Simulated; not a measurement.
# CdAs2C: the cost of one run

Method: plane waves, PAW.

4 further runs of the same task are left out: 4 that didn't finish.

**1. Starting point**

The structure is trigonal, space group R3m (No. 160). Conventional cell: a = 3.037 Å, b = 3.037 Å, c = 27.851 Å, α = 90.00°, β = 90.00°, γ = 120.00°. Cd (site symmetry 3m) has 6 Cd at 3.04 Å and 1 As at 3.16 Å as nearest neighbours. Around C (site symmetry 3m) lie 4 As at 1.97 to 1.98 Å. Around As (site symmetry 3m) lie 1 C at 1.97 Å. As (site symmetry 3m) has 3 C at 1.98 Å as nearest neighbours.

Structure file:

```
CELL_PARAMETERS angstrom
1.51834 0.87661 9.28383
-1.51834 0.87661 9.28383
0.00000 -1.75323 9.28383
ATOMIC_POSITIONS crystal
Cd 0.97359 0.97359 0.97359
C 0.49358 0.49358 0.49358
As 0.42277 0.42277 0.42277
As 0.86006 0.86006 0.86006
```

Cell and atoms come from an earlier r2SCAN relaxation.

**2. PBE, anion s p, 6×6×6**

input.yaml

```yaml
crystal:
  lattice:
    - [1.5183411176, 0.876614653, 9.2838276052]
    - [-1.5183411176, 0.876614653, 9.2838276052]
    - [0.0, -1.7532293059, 9.2838276052]
  atoms:
    - { symbol: Cd, position: [0.9735878035, -0.0264121965, -0.0264121965] }
    - { symbol: C, position: [0.493581991, 0.493581991, 0.493581991] }
    - { symbol: As, position: [0.4227695777, 0.4227695777, 0.4227695777] }
    - { symbol: As, position: [0.8600606279, 0.8600606279, 0.8600606279] }
kpoints:
  mp_grid: { grid: [8, 8, 8] }
  band_path:
    path:
      - [[0.0, 0.0, 0.0], [-0.5, -0.5, -0.5], [-0.5, -0.1726105743817, -0.8273894256183]]
      - [[-0.1726105743817, 0.1726105743817, -0.5], [3.659936766151e-16, 4.013331730758e-16, -0.5], [0.0, 0.0, 0.0], [3.838055169669e-16, 0.3363052871908, -0.3363052871908]]
      - [[-0.3363052871908, 3.196055993558e-16, -0.6636947128092], [-0.5, 2.348175369059e-16, -0.5], [0.0, 0.0, 0.0]]
    npoints: 10
hamiltonian:
  xc: pbe
scf:
  occupations: { method: fermi_dirac, width: 0.02 }
  n_extra_bands: 6
output:
  forces: false
  stress: false
  eigenvalues: true
  wannier:
    kmesh: [6, 6, 6]
    projections:
      - { species: C, l: s, shell: 2 }
      - { species: C, l: p, shell: 2 }
      - { species: As, l: s, shell: 4 }
      - { species: As, l: p, shell: 4 }
    minimise: true
    write_hr: true
    conv_tol: 1.0e-08
    max_iter: 3000
```

The run is started by

```
dft run input.yaml --threads 4 --pin off --max-ram 3686MiB --backend cpu --events-out ev --progress --plain --runs-dir out
```

**Question.** How long does this run take on 4 threads of Arm Neoverse V1, shared host, and how much memory does it need?

About 12 s, with a peak of 0.57 GiB.
